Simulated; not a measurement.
**TiMo: properties of a relaxed candidate**

The task, for TiMo: see whether it has a gap, which orbitals make up the states near it and how charge is shared.

Computed with an electronic-structure code (DFT PBE, scalar-relativistic, plane waves, PAW, unless a step's input says otherwise).

2 further runs of the same task are left out: 2 that didn't finish. Runs told in other sessions of the task aren't counted.

### 1 The starting structure

Symmetry: F-43m, No. 216, cubic system. The conventional cell has a = 5.628 Å, b = 5.628 Å, c = 5.628 Å, α = 90.00°, β = 90.00°, γ = 90.00°. Ti (site symmetry -43m) is surrounded by 4 Mo at 2.44 Å. Mo (site symmetry -43m) has 4 Ti at 2.44 Å in its first shell of neighbours.

Structure file:

```cif
data_structure
_symmetry_space_group_name_H-M 'P 1'
_symmetry_Int_Tables_number 1
_cell_length_a 3.9797
_cell_length_b 3.9797
_cell_length_c 3.9797
_cell_angle_alpha 60.000
_cell_angle_beta 60.000
_cell_angle_gamma 60.000
_cell_volume 44.57
loop_
_atom_site_label
_atom_site_type_symbol
_atom_site_fract_x
_atom_site_fract_y
_atom_site_fract_z
_atom_site_occupancy
Ti1 Ti 0.00000 0.00000 0.00000 1
Mo1 Mo 0.75000 0.75000 0.75000 1
```

It is the end of an earlier relaxation with the same method, from a database cell with other species swapped in; it needn't be the stable form of this composition. At a tolerance of 0.05 Å it has space group F-43m (No. 216); it has 22.28 Å³/atom, an uncorrected energy of +2.34 eV/atom over the elements.

### 2 Bands, states and charges

File input.yaml:

```yaml
crystal:
  lattice:
    - [0.0, 2.8140697348, 2.8140697348]
    - [2.8140697348, 0.0, 2.8140697348]
    - [2.8140697348, 2.8140697348, 0.0]
  atoms:
    - { symbol: Ti, position: [0.0, 0.0, 0.0] }
    - { symbol: Mo, position: [0.75, 0.75, 0.75], spin: 0.23 }
basis:
  ecutwfc: 420
kpoints:
  mp_grid: { grid: [18, 18, 18] }
  band_path:
    path:
      - [[0.0, 0.0, 0.0], [-0.5, -0.5, 0.0], [-0.375, -0.375, 0.25]]
      - [[-0.375, 0.0, 0.375], [0.0, 0.0, 0.0], [0.0, 0.0, 0.5], [-0.5, -0.25, 0.25], [-0.5, -0.5, 0.0]]
    npoints: 14
hamiltonian:
  xc: pbe
scf:
  occupations: { method: gaussian, width: 0.1 }
  n_extra_bands: 6
output:
  forces: true
  stress: true
  eigenvalues: true
  populations: true
  dos: { projected: true, de: 0.02, nscf_kmesh: { grid: [22, 22, 22] } }
  bader: true
  write_density: true
  write_potential: true
  elf: true
  volumetric_format: npy
magnetization:
  spin_polarized: true
checkpoint:
  read: start.run
  write: ck
  compress: false
  write_wavefunctions: false
  write_every: 100000
```

Command:

```
> dft run input.yaml --threads 1 --pin off --max-ram 2560MiB --backend cpu --events-out ev --progress --plain --runs-dir out
```

Standard output:

```text
Warning: checkpoint.read: spin seed differs: saved d5ae09392f7c…, current 86d5f00fc1c2…; the loaded state replaces the seed-built initial guess (but the starting_ns of a DFT+U solve that opens without the state's occupation matrices), so the run may converge into the producing seed's basin, or, where the symmetry group that follows from this deck's starting moments and starting_ns does not hold the saved magnetisation, lose that magnetisation at its first build. Where atoms have moved since the state was saved, this difference can also decide whether moments are moved with them. A self-consistent run of this deck without the state starts from its starting moments and, under a DFT+U term, its starting_ns
Warning: RAYON_NUM_THREADS=1 ignored (pool sized by the plan → 1); use --threads N
scf.n_extra_bands = 6 over 13 filled bands (N_el = 26.0): the run solves 19 bands
Engine: dft, x86_64-unknown-linux-gnu
Pseudopotentials: kind: paw
Pseudopotential: Ti, paw, valence charge 12, recommended cutoff 420 eV (normal), Ti.paw
Pseudopotential: Mo, paw, valence charge 14, recommended cutoff 420 eV (normal), Mo.paw
Functional definition: PBE
  parameter kappa = 0.804
  parameter beta = 0.06672455060314922
  exchange = pbe_x(kappa = kappa, mu = beta*pi^2/3)
  correlation = pbe_c(beta = beta)
Crystal: 2 atoms, lattice volume = 44.569 Å³
Basis set: ecut = 420 eV, 893 PW (Γ), exchange–correlation on 54×54×54 points (8 copies of the dense FFT grid, shifted against one another)
Bands: 19, of which v1, the nominal top of the filled ones, is band 13 counted from 1 (12 counted from 0)
Symmetry: 24 space group operations
Space group: F-43m (ITA 216), of the structure as read, at distance tolerance 3.5e-5 Å
Magnetic group: BNS 216.74 (UNI 1576), of the structure as read, at distance tolerance 3.5e-5 Å
k-points: 195 of 5832 (time reversal used)
Non-local potential: Ti, projectors of the file, l = 0: 3, l = 1: 2, l = 2: 3, l = 3: 1
Non-local potential: Mo, projectors of the file, l = 0: 3, l = 1: 2, l = 2: 2, l = 3: 1
PAW form: soft (Blöchl's): semilocal exchange-correlation on the pseudo side does not see the compensation charge
PAW one-centre angular grid: Ti, 590 points (default); XC on 64 Gauss nodes
PAW one-centre angular grid: Mo, 590 points (default); XC on 64 Gauss nodes
Initial density: read from a saved state, or passed on in memory by an earlier SCF of this step, an earlier step, the calling program or the single point that the run made first
Stability of the state it starts from, as read at its close in the collinear treatment: not read negative (Ritz values of 1 − χ₀K, real part plus size of imaginary part, from 0.071 to 1.1, by its mixing steps under the symmetry group of the SCF that read it); its run was given moments
Starting moments: Σ|m| = 0.23 μB on 1 of 2 sites; this step starts from the density that it was given
Initial wavefunctions: pseudopotential atomic-orbital guess
Functional: x = pbe(κ = 0.804, μ = 0.2195149727645171), c = pbe(β = 0.06672455060314922)
iter 1 solved again at ethr=1.49e-7 eV; its pass at ethr=3.10e-3 eV (dr2=3.87e-5 eV) is discarded
SCF iter   1: F=—  HF=-7451.029663 eV  |F-HF|=—  |Δ(HF+E_count)|=         —  Δρ=1.74e-6 (↑1.74e-6 ↓1.57e-6)  dr2=7.72e-9  dr2_m=3.42e-12  M=0.369 μB ∫|m|=0.376 μB  β_m=0.30  ethr=1.49e-7  ⟨swp⟩=3.0  Hψ=49121  notcnv=0
eigensolver tolerance schedule: the retry pair's looser diagonalisation over-reported the residual by 5004.67 of it (diagonalisation noise at 0.32 of the residual, at the tolerance the schedule requests for it); recorded, not acted on — ethr = c·dr2/N_el stays at c = 1.0e-1
preconditioner: auto → Kerker (q_TF=auto, 2.494 Å⁻¹)  [metal: Δε(μ)=0.002 eV  Ē_g=3.657 eV  σ=0.100 eV  W_gap=0.01  n_scr=14 (ndim 8)  ℏωp=17.6 eV  f_vac=0.000  D(μ)=4.47/eV (n_scr^D=58)]
spin=Collinear: Kerker preconditioning applied to the charge; magnetization (m = ρ↑ − ρ↓) channel mixes plain (no charge-response kernel on spin).
SCF iter   2: F=-7451.029663 eV  HF=-7451.029663 eV  |F-HF|=1.14e-8  |Δ(HF+E_count)|=  2.65e-10  Δρ=2.13e-6 (↑2.13e-6 ↓1.98e-6)  dr2=1.22e-8  dr2_m=2.81e-12  M=0.369 μB ∫|m|=0.376 μB  ethr=2.97e-11  ⟨swp⟩=9.1  Hψ=42321  notcnv=0
SCF 1 converged in 2 iterations: F = -7451.029663 eV  dr2 = 1.22e-8
NSCF: frozen V_eff on 86 k-points
NSCF: frozen V_eff on 328 k-points
SCF converged after 2 iterations
Magnetization: 0.3689 μB (13.1844 up, 12.8156 down)
Absolute magnetization: 0.3758 μB (∫|ρ↑−ρ↓|, with the PAW one-centre terms)
Spin contamination: 0.0021 ħ² per cell (⟨S²⟩ above its minimum at these occupations)
Per-site moments (μB) at R_I (Å): [(0.051356672283964955, 1.005285549822567), (0.21262590849473556, 1.005285549822567)]
Free energy (F): -7451.029663 eV
Harris-Foulkes:  -7451.029663 eV  (|F-HF|=1.14e-8)
Internal energy: -7451.007298 eV  (E = F + TS)
E sigma→0 (E₀):  -7451.018481 eV
Entropy (-TS):   -0.022365 eV (-11.182 meV/atom)
Fermi energy:    11.122132 eV
--- Per-component energies (eV) ---
  E_band       = -353.250624
  E_kinetic    = 719.516882
  E_local      = -2356.013659  (includes V_loc(G=0)·N_el)
  E_nonlocal   = 159.497875
  E_hartree    = 896.096092
  E_xc         = -278.565750
  E_vxc        = -347.745083  (∫ρ·V_xc dr)
  E_paw        = -4252.673319  (= ΣΔE_a)
  E_vpaw       = -320.698029  (= ΣTr[D̂ρ^β])
  E_aug_tail   = 0.000175  (compensation charges beyond the density's cutoff)
  E_ewald      = -2338.865595
  E_smearing   = -0.022365  (= −TS)
  E_closure    = -0.000000  (closes the sum)
  Σ components = -7451.029663   (vs F -7451.029663, Δ=0.00e0)
--- Forces (eV/Å), atoms counted from 1 ---
  atom   1  Ti     0.00000000    -0.00000000     0.00000000
  atom   2  Mo    -0.00000000     0.00000000     0.00000000
  max |Σ_I F_I| component: 2.59e-16 eV/Å
--- Stress (GPa, compression-positive) ---
        0.000938      -0.000000       0.000000
       -0.000000       0.000938       0.000000
        0.000000       0.000000       0.000938
  P = ⅓ Tr σ = 0.0009 GPa (0.009 kbar)
--- Band table (eV; the first three rows and the last of 390) ---
  k-point 0 ↑: bands = ["-48.7081", "-44.9683", "-23.0392", "-23.0392", "-23.0392", "-21.2162", "-21.2162", "-21.2162", "6.5019", "9.8648", "9.8648", "10.4265", "10.4265", "10.4265", "13.0185", "13.0185", "13.0185", "15.5977", "15.5977"]
  k-point 1 ↑: bands = ["-48.7075", "-44.9691", "-23.0413", "-23.0413", "-23.0394", "-21.2163", "-21.2138", "-21.2138", "6.5563", "9.8264", "9.8264", "10.4230", "10.4853", "10.4853", "12.9537", "13.0117", "13.0117", "15.5932", "15.5932"]
  k-point 2 ↑: bands = ["-48.7059", "-44.9713", "-23.0473", "-23.0473", "-23.0401", "-21.2165", "-21.2071", "-21.2071", "6.7167", "9.7514", "9.7514", "10.4154", "10.6143", "10.6143", "12.7688", "12.9995", "12.9995", "15.5780", "15.5780"]
  k-point 194 ↓: bands = ["-48.5201", "-44.9556", "-23.0292", "-23.0216", "-22.7211", "-21.3068", "-20.9985", "-20.9934", "8.8882", "8.9682", "10.6757", "11.1269", "11.5168", "11.7437", "12.1781", "12.4268", "15.6786", "15.7221", "15.7845"]
--- Löwdin populations: 2 sites ---
  site symbol       q [e]    m [muB]
     0     Ti     11.6094     0.0506
     1     Mo     14.3342     0.3170
  spilling = 0.002170 (of n_electrons = 26.000000)
--- Bader charges: 2 sites ---
  site symbol  charge [e]  shift [e]    m [muB]
     0     Ti      0.5732     0.0000     0.0656
     1     Mo     -0.5732     0.0000     0.3033
  estimated error of the sums over rays = 4.9e-4 e
```

Wall time 67 s (1 thread of Intel Xeon at 2.70GHz, shared host); peak memory 0.61 GiB.

start.run is the saved state of the run that this one goes on from.

Site by site:

```
atom  moment in the atom's sphere (μB)  Löwdin electrons  Bader charge (e)  Bader volume (Å³)
 Ti1                              0.05             11.61             +0.57               16.7
 Mo2                              0.21             14.33             -0.57               27.9
```

From bands.tsv, the levels nearest the Fermi level at the path's corners, in eV from the Fermi level:

```tsv
point	band 12 up	band 12 dn	band 13 up	band 13 dn	band 14 up	band 14 dn	band 15 up	band 15 dn
Γ	-0.70	-0.52	-0.70	-0.52	-0.70	-0.52	1.90	1.98
X	-0.59	-0.42	0.38	0.49	0.48	0.61	0.89	1.08
U	-0.45	-0.28	0.35	0.48	0.58	0.77	1.01	1.11
K	-0.45	-0.28	0.35	0.48	0.58	0.77	1.01	1.11
Γ	-0.70	-0.52	-0.70	-0.52	-0.70	-0.52	1.90	1.98
L	-1.20	-1.07	-0.66	-0.50	-0.66	-0.50	0.55	0.67
W	-0.10	0.04	0.17	0.36	0.48	0.61	1.05	1.14
X	-0.59	-0.42	0.38	0.49	0.48	0.61	0.89	1.08
```

Counts of states by energy window (eV from the Fermi level), total and by projection:

| from | to | total | Ti 4s | Ti 3d | Mo 5s | Mo 4d |
| --- | --- | --- | --- | --- | --- | --- |
| -4 | -3 | 0.29 | 0.14 | 0.00 | 0.12 | 0.01 |
| -3 | -2 | 2.35 | 0.23 | 0.65 | 0.26 | 1.15 |
| -2 | -1 | 2.27 | 0.08 | 0.77 | 0.04 | 1.35 |
| -1 | 0 | 5.07 | 0.29 | 1.43 | 0.16 | 3.10 |
| 0 | 1 | 2.81 | 0.12 | 1.05 | 0.29 | 1.24 |
| 1 | 2 | 2.26 | 0.08 | 1.60 | 0.04 | 0.36 |
| 2 | 3 | 2.40 | 0.09 | 1.41 | 0.09 | 0.63 |

The solved bands begin to run out at 3.9 eV, so nothing above is shown.

Below -4 eV lie 16 or so more states.

The maps below are laid out on this run's own conventional cell (a, b, c = 5.628, 5.628, 5.628 Å).

Density in a lattice plane of the grid's cell (edges 5.63 and 5.63 Å, at 0.000 of the third edge), which holds Ti.

Ten even steps from '0' (0.05 e/Å³) to '9' (10.37 e/Å³):
```
874100000000000000000147
431000000000000000000013
000000000000000000000000
000000000000000000000000
000000000000000000000000
000000000000000000000000
000000000000000000000000
000000000013431000000000
000000000147874100000000
000000000259995200000000
000000000147874100000000
000000000013431000000000
000000000000000000000000
000000000000000000000000
000000000000000000000000
000000000000000000000000
000000000000000000000000
431000000000000000000013
874100000000000000000147
995200000000000000000259
```
Columns run along the first of these edges and rows up along the second, over one cell in 24 and 20 even steps from the bottom left corner. Atoms in the plane (fractional): Ti at (0.00, 0.00), Ti at (0.50, 0.50).

ELF in the same plane.

Values, 12 rows by 12 columns:
```
0.53 0.55 0.17 0.28 0.24 0.17 0.15 0.17 0.24 0.28 0.17 0.55
0.22 0.17 0.24 0.25 0.21 0.24 0.26 0.24 0.21 0.25 0.24 0.17
0.23 0.28 0.25 0.20 0.25 0.28 0.23 0.28 0.25 0.20 0.25 0.28
0.26 0.24 0.21 0.25 0.24 0.17 0.22 0.17 0.24 0.25 0.21 0.24
0.15 0.17 0.24 0.28 0.17 0.55 0.53 0.55 0.17 0.28 0.24 0.17
0.12 0.15 0.26 0.23 0.22 0.53 0.00 0.53 0.22 0.23 0.26 0.15
0.15 0.17 0.24 0.28 0.17 0.55 0.53 0.55 0.17 0.28 0.24 0.17
0.26 0.24 0.21 0.25 0.24 0.17 0.22 0.17 0.24 0.25 0.21 0.24
0.23 0.28 0.25 0.20 0.25 0.28 0.23 0.28 0.25 0.20 0.25 0.28
0.22 0.17 0.24 0.25 0.21 0.24 0.26 0.24 0.21 0.25 0.24 0.17
0.53 0.55 0.17 0.28 0.24 0.17 0.15 0.17 0.24 0.28 0.17 0.55
0.00 0.53 0.22 0.23 0.26 0.15 0.12 0.15 0.26 0.23 0.22 0.53
```
Columns run along the first of these edges and rows up along the second, over one cell in 12 and 12 even steps from the bottom left corner. Atoms in the plane (fractional): Ti at (0.00, 0.00), Ti at (0.50, 0.50).

Both are smooth fields of the valence electrons: close to the nuclei they are not physical.

Spin density (up less down) in a lattice plane of the grid's cell (edges 5.63 and 5.63 Å, at 0.000 of the third edge), which holds Ti.

Values in e/Å³, 12 rows by 12 columns:
```
0.01 0.01 0.00 0.00 0.00 0.00 0.00 0.00 0.00 0.00 0.00 0.01
0.00 0.00 0.01 0.00 0.00 0.00 0.00 0.00 0.00 0.00 0.01 0.00
0.00 0.00 0.00 0.01 0.00 0.00 0.00 0.00 0.00 0.01 0.00 0.00
0.00 0.00 0.00 0.00 0.01 0.00 0.00 0.00 0.01 0.00 0.00 0.00
0.00 0.00 0.00 0.00 0.00 0.01 0.01 0.01 0.00 0.00 0.00 0.00
0.00 0.00 0.00 0.00 0.00 0.01 0.04 0.01 0.00 0.00 0.00 0.00
0.00 0.00 0.00 0.00 0.00 0.01 0.01 0.01 0.00 0.00 0.00 0.00
0.00 0.00 0.00 0.00 0.01 0.00 0.00 0.00 0.01 0.00 0.00 0.00
0.00 0.00 0.00 0.01 0.00 0.00 0.00 0.00 0.00 0.01 0.00 0.00
0.00 0.00 0.01 0.00 0.00 0.00 0.00 0.00 0.00 0.00 0.01 0.00
0.01 0.01 0.00 0.00 0.00 0.00 0.00 0.00 0.00 0.00 0.00 0.01
0.04 0.01 0.00 0.00 0.00 0.00 0.00 0.00 0.00 0.00 0.00 0.01
```
Columns run along the first of these edges and rows up along the second, over one cell in 12 and 12 even steps from the bottom left corner. Atoms in the plane (fractional): Ti at (0.00, 0.00), Ti at (0.50, 0.50).

### 3 What came out

| quantity | value |
| --- | --- |
| gap | none (metal) |
| states at the Fermi level | 4.48 per eV per cell |
| Bader charges | Ti +0.57, Mo -0.57 e |

What this shows: There is no gap at this level. Of the projected weight within 0.25 eV of the Fermi level, the largest part is Mo 4d (61 %) and Ti 3d (31 %). Bader charges reach 0.6 e, so charge transfer in this metal is moderate. Other magnetic orders were not searched.
